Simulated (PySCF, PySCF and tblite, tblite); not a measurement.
# C6H9FOSi: conformers and averaged spectra, part 4 of 4

PySCF and tblite. Atoms count from 0. Earlier steps stand in the parts before.

## 17. Shieldings, conformer 3: HCTH407/pcSseg-1 in benzene

What the job is given:

```
{"job": {"xc": "HCTH407", "basis": "pcSseg-1", "solvent": "benzene", "kind": "nmr", "pop": false}, "charge": 0, "multiplicity": 1}
C      2.684978    -0.672278    -0.395483
Si     0.832185    -1.070652    -0.521564
C     -0.091283     0.180546     0.588434
C     -0.112118     1.668867     0.132876
C     -1.578451     1.470339    -0.015969
F     -2.509905     2.304510    -0.477814
C     -1.591212     0.189501     0.389282
C     -2.588887    -0.844120     0.513587
O     -2.347369    -2.004704     0.746768
H      3.049479    -0.784666     0.621623
H      2.906551     0.342891    -0.712479
H      3.261948    -1.343086    -1.023472
H      0.364050    -0.858362    -1.898234
H      0.546516    -2.423871    -0.055879
H      0.189464     0.062230     1.634830
H      0.416314     1.884870    -0.794703
H      0.187431     2.392718     0.889397
H     -3.628449    -0.488415     0.367143
```

The log of the run:

```text
coarse grid: 15896 points
cycle   1  E = -698.1829217537  dE =  1.126e+00  |g| = 1.062e+00  |ddm| = 4.096e+00
cycle   2  E = -696.7833684515  dE =  1.400e+00  |g| = 2.587e+00  |ddm| = 5.040e+00
cycle   3  E = -698.3419837254  dE = -1.559e+00  |g| = 5.585e-01  |ddm| = 4.616e+00
cycle   4  E = -698.4121915456  dE = -7.021e-02  |g| = 1.786e-01  |ddm| = 7.779e-01
cycle   5  E = -698.4174376829  dE = -5.246e-03  |g| = 8.750e-02  |ddm| = 2.165e-01
cycle   6  E = -698.4189792797  dE = -1.542e-03  |g| = 3.666e-02  |ddm| = 1.081e-01
cycle   7  E = -698.4193296057  dE = -3.503e-04  |g| = 8.923e-03  |ddm| = 3.930e-02
cycle   8  E = -698.4193475744  dE = -1.797e-05  |g| = 2.054e-03  |ddm| = 1.164e-02
cycle   9  E = -698.4193484490  dE = -8.747e-07  |g| = 9.010e-04  |ddm| = 2.845e-03
final grid: 150336 points
cycle  10  E = -698.4829407456  dE = -1.334e-04  |g| = 1.291e-02  |ddm| = 6.850e-02
cycle  11  E = -698.4828512789  dE =  8.947e-05  |g| = 2.505e-02  |ddm| = 3.305e-02
cycle  12  E = -698.4829586659  dE = -1.074e-04  |g| = 6.452e-03  |ddm| = 2.737e-02
cycle  13  E = -698.4829677153  dE = -9.049e-06  |g| = 1.304e-03  |ddm| = 7.094e-03
cycle  14  E = -698.4829679835  dE = -2.682e-07  |g| = 4.189e-04  |ddm| = 1.329e-03
cycle  15  E = -698.4829680255  dE = -4.194e-08  |g| = 1.058e-04  |ddm| = 4.746e-04
cycle  16  E = -698.4829680280  dE = -2.567e-09  |g| = 2.656e-05  |ddm| = 1.181e-04
cycle  17  E = -698.4829680282  dE = -1.348e-10  |g| = 1.298e-05  |ddm| = 3.420e-05
converged SCF energy = -698.4829680282

GIAO shielding tensors (ppm)
atom      isotropic    diamagn.    paramagn.     s11        s22        s33       span
  0 C      190.717     251.439     -60.722    187.974    189.985    194.193      6.218
  1 Si     380.281     883.219    -502.938    352.665    373.268    414.908     62.243
  2 C      163.942     252.549     -88.608    145.907    161.308    184.610     38.703
  3 C      145.638     255.200    -109.563    133.458    144.399    159.056     25.598
  4 C       20.706     258.295    -237.589    -50.832     37.852     75.098    125.929
  5 F      213.758     473.357    -259.599     62.391    235.569    343.313    280.922
  6 C       56.869     265.828    -208.960    -23.499     89.787    104.319    127.818
  7 C        5.733     242.190    -236.458    -73.245     -7.659     98.102    171.347
  8 O     -281.271     404.927    -686.198   -883.103   -345.829    385.118   1268.221
  9 H       31.462      30.751       0.711     27.303     29.057     38.026     10.723
 10 H       31.462      31.643      -0.181     26.610     30.231     37.544     10.934
 11 H       31.497      28.402       3.095     27.038     28.061     39.394     12.356
 12 H       28.015      31.709      -3.694     25.088     26.999     31.958      6.871
 13 H       27.037      31.281      -4.244     22.753     26.236     32.121      9.367
 14 H       29.694      33.405      -3.711     25.998     27.738     35.347      9.349
 15 H       28.887      32.248      -3.361     24.974     28.950     32.739      7.765
 16 H       28.467      30.096      -1.629     25.150     26.423     33.828      8.678
 17 H       21.548      25.787      -4.239     19.054     20.745     24.846      5.792
```

Wall time 26 s (1 thread of Arm Neoverse V1, shared host); peak memory 0.87 GiB.

Key values: HOMO -5.96 eV, LUMO -2.75 eV; dipole 3.78 D.

## 18. Single-point energy, conformer 3: PBE0/6-311G** in benzene

Changed since step 17:

```diff
@@ -1,2 +1,2 @@
-{"job": {"xc": "HCTH407", "basis": "pcSseg-1", "solvent": "benzene", "kind": "nmr", "pop": false}, "charge": 0, "multiplicity": 1}
+{"job": {"xc": "PBE0", "basis": "6-311G**", "solvent": "benzene", "kind": "sp"}, "charge": 0, "multiplicity": 1}
 C      2.684978    -0.672278    -0.395483
```

The log of the run:

```text
coarse grid: 15896 points
cycle   1  E = -697.9132741247  dE =  1.366e+00  |g| = 9.336e-01  |ddm| = 3.588e+00
cycle   2  E = -697.4127648607  dE =  5.005e-01  |g| = 1.808e+00  |ddm| = 2.858e+00
cycle   3  E = -698.0777023726  dE = -6.649e-01  |g| = 2.266e-01  |ddm| = 2.243e+00
cycle   4  E = -698.0873122157  dE = -9.610e-03  |g| = 8.896e-02  |ddm| = 2.741e-01
cycle   5  E = -698.0887537144  dE = -1.441e-03  |g| = 1.832e-02  |ddm| = 7.844e-02
cycle   6  E = -698.0888131958  dE = -5.948e-05  |g| = 8.199e-03  |ddm| = 1.856e-02
cycle   7  E = -698.0888260022  dE = -1.281e-05  |g| = 2.424e-03  |ddm| = 6.725e-03
cycle   8  E = -698.0888273096  dE = -1.307e-06  |g| = 8.696e-04  |ddm| = 2.817e-03
final grid: 150336 points
cycle   9  E = -698.0946584030  dE = -3.514e-05  |g| = 1.264e-02  |ddm| = 3.756e-02
cycle  10  E = -698.0945846768  dE =  7.373e-05  |g| = 2.333e-02  |ddm| = 2.698e-02
cycle  11  E = -698.0946890417  dE = -1.044e-04  |g| = 2.444e-03  |ddm| = 1.960e-02
cycle  12  E = -698.0946902616  dE = -1.220e-06  |g| = 3.752e-04  |ddm| = 2.006e-03
cycle  13  E = -698.0946902828  dE = -2.122e-08  |g| = 2.003e-04  |ddm| = 5.370e-04
cycle  14  E = -698.0946902895  dE = -6.638e-09  |g| = 4.167e-05  |ddm| = 2.197e-04
cycle  15  E = -698.0946902898  dE = -3.843e-10  |g| = 1.366e-05  |ddm| = 5.137e-05
converged SCF energy = -698.0946902898
```

Run time: 19 s. Hardware: 1 thread of Arm Neoverse V1, shared host; peak memory 0.89 GiB.

In short: HOMO -7.30 eV, LUMO -1.63 eV; dipole 3.71 D.

## 19. Shieldings, conformer 4: HCTH407/pcSseg-1 in benzene

What the job is given:

```
{"job": {"xc": "HCTH407", "basis": "pcSseg-1", "solvent": "benzene", "kind": "nmr", "pop": false}, "charge": 0, "multiplicity": 1}
C     -1.986023     0.106965    -0.824239
Si    -1.040073     1.359285     0.235841
C      0.571649     0.538972     0.854147
C      0.401487    -0.721529     1.750816
C      1.065376    -1.451474     0.637171
F      1.316115    -2.748369     0.520170
C      1.252093    -0.373071    -0.146333
C      1.812959    -0.113040    -1.452857
O      2.338202    -0.922312    -2.177184
H     -1.396284    -0.206065    -1.682105
H     -2.911831     0.531945    -1.199590
H     -2.242869    -0.787185    -0.262348
H     -0.673762     2.544975    -0.544615
H     -1.811771     1.746872     1.422621
H      1.249060     1.273522     1.289348
H     -0.623815    -1.022560     1.960366
H      0.960454    -0.701336     2.685316
H      1.710273     0.950724    -1.754692
```

The log of the run:

```text
coarse grid: 15896 points
cycle   1  E = -698.1818730814  dE =  1.130e+00  |g| = 1.055e+00  |ddm| = 4.122e+00
cycle   2  E = -696.9482659925  dE =  1.234e+00  |g| = 2.465e+00  |ddm| = 5.914e+00
cycle   3  E = -698.3559834394  dE = -1.408e+00  |g| = 5.024e-01  |ddm| = 5.431e+00
cycle   4  E = -698.4097888245  dE = -5.381e-02  |g| = 1.596e-01  |ddm| = 6.615e-01
cycle   5  E = -698.4148932154  dE = -5.104e-03  |g| = 3.949e-02  |ddm| = 1.848e-01
cycle   6  E = -698.4150885505  dE = -1.953e-04  |g| = 2.638e-02  |ddm| = 6.105e-02
cycle   7  E = -698.4152669787  dE = -1.784e-04  |g| = 7.585e-03  |ddm| = 3.045e-02
cycle   8  E = -698.4152794098  dE = -1.243e-05  |g| = 1.966e-03  |ddm| = 8.773e-03
cycle   9  E = -698.4152803407  dE = -9.309e-07  |g| = 6.361e-04  |ddm| = 2.796e-03
final grid: 150336 points
cycle  10  E = -698.4794820956  dE = -1.381e-04  |g| = 1.193e-02  |ddm| = 7.250e-02
cycle  11  E = -698.4794160585  dE =  6.604e-05  |g| = 2.227e-02  |ddm| = 2.973e-02
cycle  12  E = -698.4794986860  dE = -8.263e-05  |g| = 5.287e-03  |ddm| = 2.421e-02
cycle  13  E = -698.4795043397  dE = -5.654e-06  |g| = 1.344e-03  |ddm| = 6.335e-03
cycle  14  E = -698.4795046309  dE = -2.912e-07  |g| = 4.117e-04  |ddm| = 1.363e-03
cycle  15  E = -698.4795046710  dE = -4.016e-08  |g| = 9.391e-05  |ddm| = 4.665e-04
cycle  16  E = -698.4795046729  dE = -1.928e-09  |g| = 2.238e-05  |ddm| = 1.037e-04
cycle  17  E = -698.4795046731  dE = -1.176e-10  |g| = 6.200e-06  |ddm| = 3.060e-05
converged SCF energy = -698.4795046731

GIAO shielding tensors (ppm)
atom      isotropic    diamagn.    paramagn.     s11        s22        s33       span
  0 C      195.367     252.413     -57.046    191.583    195.602    198.916      7.334
  1 Si     389.172     882.309    -493.138    353.646    389.003    424.866     71.221
  2 C      165.895     253.960     -88.065    147.988    162.875    186.822     38.834
  3 C      145.885     257.087    -111.202    132.331    146.042    159.283     26.952
  4 C       24.255     254.424    -230.169    -31.388     28.872     75.283    106.671
  5 F      200.309     473.204    -272.896     36.470    220.394    344.062    307.592
  6 C       60.843     266.897    -206.053    -24.175    100.340    106.366    130.541
  7 C        3.364     245.439    -242.076    -73.129     -6.789     90.010    163.139
  8 O     -308.963     395.427    -704.390   -935.447   -361.943    370.499   1305.946
  9 H       31.532      32.723      -1.191     26.523     30.154     37.917     11.394
 10 H       31.607      28.686       2.921     27.002     28.034     39.786     12.784
 11 H       31.676      32.238      -0.562     26.709     30.295     38.023     11.314
 12 H       27.318      30.263      -2.944     23.931     25.522     32.501      8.570
 13 H       27.463      29.852      -2.389     24.359     25.563     32.468      8.109
 14 H       29.351      31.561      -2.210     24.666     27.106     36.282     11.616
 15 H       29.017      32.142      -3.125     25.352     28.845     32.854      7.501
 16 H       28.519      28.997      -0.478     25.207     26.011     34.339      9.132
 17 H       22.162      29.666      -7.504     19.680     21.556     25.249      5.569
```

Wall time 27 s (1 thread of Arm Neoverse V1, shared host); peak memory 0.91 GiB.

In short: HOMO -5.96 eV, LUMO -2.85 eV; dipole 4.30 D.

## 20. Single-point energy, conformer 4: PBE0/6-311G** in benzene

Changed since step 19:

```diff
@@ -1,2 +1,2 @@
-{"job": {"xc": "HCTH407", "basis": "pcSseg-1", "solvent": "benzene", "kind": "nmr", "pop": false}, "charge": 0, "multiplicity": 1}
+{"job": {"xc": "PBE0", "basis": "6-311G**", "solvent": "benzene", "kind": "sp"}, "charge": 0, "multiplicity": 1}
 C     -1.986023     0.106965    -0.824239
```

The log of the run:

```text
coarse grid: 15896 points
cycle   1  E = -697.9127673786  dE =  1.370e+00  |g| = 9.270e-01  |ddm| = 3.640e+00
cycle   2  E = -697.4585339509  dE =  4.542e-01  |g| = 1.751e+00  |ddm| = 3.094e+00
cycle   3  E = -698.0749806293  dE = -6.164e-01  |g| = 2.227e-01  |ddm| = 2.404e+00
cycle   4  E = -698.0839489707  dE = -8.968e-03  |g| = 9.056e-02  |ddm| = 2.533e-01
cycle   5  E = -698.0854675520  dE = -1.519e-03  |g| = 2.581e-02  |ddm| = 8.048e-02
cycle   6  E = -698.0856065606  dE = -1.390e-04  |g| = 9.425e-03  |ddm| = 2.671e-02
cycle   7  E = -698.0856265490  dE = -1.999e-05  |g| = 2.469e-03  |ddm| = 8.511e-03
cycle   8  E = -698.0856277815  dE = -1.233e-06  |g| = 8.470e-04  |ddm| = 3.338e-03
final grid: 150336 points
cycle   9  E = -698.0912821487  dE = -3.792e-05  |g| = 1.227e-02  |ddm| = 3.660e-02
cycle  10  E = -698.0912139847  dE =  6.816e-05  |g| = 2.245e-02  |ddm| = 2.763e-02
cycle  11  E = -698.0913113826  dE = -9.740e-05  |g| = 2.471e-03  |ddm| = 2.011e-02
cycle  12  E = -698.0913126149  dE = -1.232e-06  |g| = 3.376e-04  |ddm| = 2.157e-03
cycle  13  E = -698.0913126316  dE = -1.678e-08  |g| = 1.963e-04  |ddm| = 4.560e-04
cycle  14  E = -698.0913126385  dE = -6.870e-09  |g| = 3.713e-05  |ddm| = 1.643e-04
cycle  15  E = -698.0913126388  dE = -2.913e-10  |g| = 1.255e-05  |ddm| = 3.802e-05
converged SCF energy = -698.0913126388
```

It took 19 s on 1 thread of Arm Neoverse V1, shared host; peak memory 0.9 GiB.

Key values: HOMO -7.28 eV, LUMO -1.75 eV; dipole 4.36 D.

## 21. Boltzmann average: properties at HCTH407/pcSseg-1 in benzene

What the job is given:

```
{"job": {"study": "conf", "smiles": "C[SiH2][C@H]1CC(F)=C1C=O", "search": {"seed": 3253, "n_embed": 90, "ff_keep": 18, "window": 3.0, "nmax": 4, "temps": [150, 200, 250, 298.15, 400], "t_ref": 298.15, "order": 0.002}, "level": {"nmr": {"xc": "HCTH407", "basis": "pcSseg-1", "solvent": "benzene"}, "sp": {"xc": "PBE0", "basis": "6-311G**", "solvent": "benzene"}, "change": "HCTH407/pcSseg-1; solvent benzene; energies PBE0/6-311G**", "top": 4}, "kind": "conf"}, "charge": 0, "multiplicity": 1}
C      2.321667     1.193093     0.174867
Si     1.334317    -0.318745     0.731388
C     -0.064210    -0.649422    -0.529603
C     -0.991896    -1.862436    -0.234750
C     -2.067289    -0.846359    -0.094603
F     -3.345228    -0.997817     0.251882
C     -1.295618     0.219469    -0.368690
C     -1.523172     1.642215    -0.435892
O     -0.667711     2.479818    -0.601203
H      3.041345     1.491097     0.931170
H      1.662505     2.036012    -0.014682
H      2.871099     0.992331    -0.741312
H      2.158556    -1.536235     0.754666
H      0.709803    -0.131842     2.046293
H      0.317772    -0.647923    -1.550248
H     -0.762790    -2.420751     0.671481
H     -1.119551    -2.561879    -1.059658
H     -2.588359     1.925692    -0.317619
```

The log of the run:

```text
conformer  sym    E(xTB)   E(DFT)   G(298.15 K)  weight  dipole/D
    1     C1      0.000    0.000    0.000   0.5913    2.863
    2     C1      0.349    0.426    0.365   0.3192    3.171
    3     C1      0.544    1.362    1.147   0.0854    3.715
    4     C1      2.098    3.127    2.948   0.0041    4.357

mean shielding (ppm) by class
class atoms           150 K      200 K      250 K   298.15 K      400 K
  0 C  0            191.084    191.352    191.507    191.599    191.709
  1 Si 1            381.974    382.446    382.705    382.846    382.997
  2 C  2            164.178    164.296    164.362      164.4    164.444
  3 C  3            145.591    145.632    145.657    145.671    145.689
  4 C  4             19.161     19.336     19.465     19.562     19.724
  5 F  5            212.218    212.309    212.371    212.401    212.384
  6 C  6             55.875     56.004     56.098     56.171     56.295
  7 C  7              5.689      5.643      5.614      5.594       5.56
  8 O  8           -272.413    -272.84   -273.248   -273.635   -274.442
  9 H  9,10,11       31.179     31.226     31.258      31.28     31.311
 10 H  12            27.395     27.397     27.406     27.418     27.442
 11 H  13            27.891     27.845     27.807     27.775     27.723
 12 H  14            29.621     29.621     29.623     29.624     29.624
 13 H  15            28.921     28.922     28.922     28.922     28.922
 14 H  16            28.434     28.438     28.441     28.444     28.447
 15 H  17            21.513     21.512     21.512     21.514     21.521
```

Run time: 3 min. Hardware: 1 thread of Arm Neoverse V1, shared host. This counts the runs that the step sums up.

Against the first level, at 298 K (shieldings, ppm; largest changes first):

```
atoms  B97-2/pcSseg-1 in acetonitrile  HCTH407/pcSseg-1 in benzene  change
   O8                          -247.2                       -273.6   -26.4
   F5                           231.0                        212.4   -18.6
  Si1                           390.9                        382.8    -8.0
   C7                             0.7                          5.6    +4.9
   C2                           169.2                        164.4    -4.8
   C4                            16.0                         19.6    +3.6
   C3                           148.7                        145.7    -3.0
   C0                           194.6                        191.6    -3.0
   C6                            58.4                         56.2    -2.2
  H17                           21.86                        21.51   -0.34
```

Weights: from B3LYP/def2-SVP in acetonitrile energies 1: 52 %, 2: 37 %, 3: 10 %, 4: 1 %; from PBE0/6-311G** in benzene energies 1: 59 %, 2: 32 %, 3: 9 %, 4: 0 % (with a dispersion term where the level has one and the same thermal terms, so they don't follow from the SCF energies alone). Times: 3.3 min and 3 min.

## 22. Summary of results

What follows sums up all 4 parts.

```
                                                  quantity                                                value
                                                conformers  4; the first in weight is no. 1 (C1), 52 % at 298 K
                                   root-mean-square dipole                                               3.59 D
 averaged $^{13}$C shifts (B97-2/pcSseg-1 in acetonitrile)            186.4, 171.1, 128.7, 38.4, 17.8, -7.5 ppm
  averaged $^{1}$H shifts (B97-2/pcSseg-1 in acetonitrile)         9.94, 4.14, 3.87, 3.36, 2.91, 2.05, 0.33 ppm
averaged $^{29}$Si shifts (B97-2/pcSseg-1 in acetonitrile)                                            -36.6 ppm
```

**Reading.** At 298 K conformer 1 holds 52 % of the ensemble (65 % at 150 K, 48 % at 400 K). Among conformers over 5 %, H13 differs by 0.79 ppm, while the average moves by 0.12 ppm from 150 to 400 K. Going from B97-2/pcSseg-1 in acetonitrile to HCTH407/pcSseg-1 in benzene moves O8 most, by 26.4 ppm of raw shielding; the energies behind both averages, dispersion terms included where typed, rank the same conformer first.
